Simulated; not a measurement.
# SiSnTe3: one candidate of a structure search

Where does this trial cell of SiSnTe3 go when cell and atoms are let free?

Program: an electronic-structure code. Level of theory: DFT PBE, scalar-relativistic, plane waves, PAW. These are calculated values, not measurements.

1 further run of the same task is left out (it didn't finish). Runs told in other sessions of the task aren't counted.

## Step 1: The starting structure

It takes space group Cmmm (No. 65, orthorhombic). The conventional cell has a = 6.731 Å, b = 7.457 Å, c = 4.741 Å, α = 90.00°, β = 90.00°, γ = 90.00°. Around Si (site symmetry mmm) lie 12 Te at 3.37 to 3.73 Å. Sn (site symmetry mmm) has 6 Te at 2.37 to 2.51 Å in its first shell of neighbours. Te (site symmetry mmm) has 2 Sn at 2.37 Å in its first shell of neighbours. Te (site symmetry 2/m) is surrounded by 2 Sn at 2.51 Å.

As a file:

```
CELL_PARAMETERS angstrom
3.36547 -3.72835 0.00000
3.36547 3.72835 0.00000
0.00000 0.00000 4.74092
ATOMIC_POSITIONS crystal
Si 0.50000 0.50000 0.50000
Sn 0.00000 0.00000 0.00000
Te 0.00000 0.00000 0.50000
Te 0.00000 0.50000 0.00000
Te 0.50000 0.00000 0.00000
```

A structure generator made this guess: species swapped into a database cell of NaIO3 (Cmmm, No. 65), with Sn on the Na sites, Si on the I sites and Te on the O sites. The dimensions are guesses.

## Step 2: A first look at the guess

File input.yaml:

```yaml
crystal:
  lattice:
    - [3.36546947, -3.7283548, 0.0]
    - [3.36546947, 3.7283548, 0.0]
    - [0.0, 0.0, 4.74092243]
  atoms:
    - { symbol: Si, position: [0.5, 0.5, 0.5] }
    - { symbol: Sn, position: [0.0, 0.0, 0.0] }
    - { symbol: Te, position: [0.0, 0.0, 0.5] }
    - { symbol: Te, position: [0.0, 0.5, 0.0] }
    - { symbol: Te, position: [0.5, 0.0, 0.0] }
basis:
  ecutwfc: 420
kpoints:
  mp_grid: { grid: [4, 4, 4] }
hamiltonian:
  xc: pbe
scf:
  occupations: { method: gaussian, width: 0.1 }
  lower_state_search: "off"
output:
  forces: true
  stress: true
  eigenvalues: true
```

Command:

```console
$ dft run input.yaml --threads 1 --pin off --max-ram 2560MiB --backend cpu --events-out ev --progress --plain --runs-dir out
```

Standard output, cut to the lines that bear on the results:

```text
[...]
SCF converged after 7 iterations
Free energy (F): -27590.302102 eV
[...]
E sigma→0 (E₀):  -27590.293375 eV
Entropy (-TS):   -0.017452 eV (-3.490 meV/atom)
Fermi energy:    12.070056 eV
[...]
--- Forces (eV/Å), atoms counted from 1 ---
  atom   1  Si     0.00000000     0.00000000     0.00000000
  atom   2  Sn     0.00000000     0.00000000     0.00000000
  atom   3  Te     0.00000000     0.00000000     0.00000000
  atom   4  Te     0.00000000     0.00000000     0.00000000
  atom   5  Te     0.00000000     0.00000000     0.00000000
[...]
--- Stress (GPa, compression-positive) ---
       31.342010       0.000000       0.000000
        0.000000      34.426053       0.000000
        0.000000       0.000000      50.745003
  P = ⅓ Tr σ = 38.8377 GPa (388.377 kbar)
--- Band table (eV; the first three rows and the last of 21) ---
[...]
```

Run time: 13 s. Hardware: 1 thread of Intel Xeon at 2.50GHz (Skylake/Cascade Lake), shared host; peak memory 0.43 GiB.

The probe gives pressure 38.8 GPa, largest force 0.00 eV/Å, gap on this mesh none (metal). A guess like this is first relaxed loosely on the coarse mesh.

(Continued in part 2 of 3.)
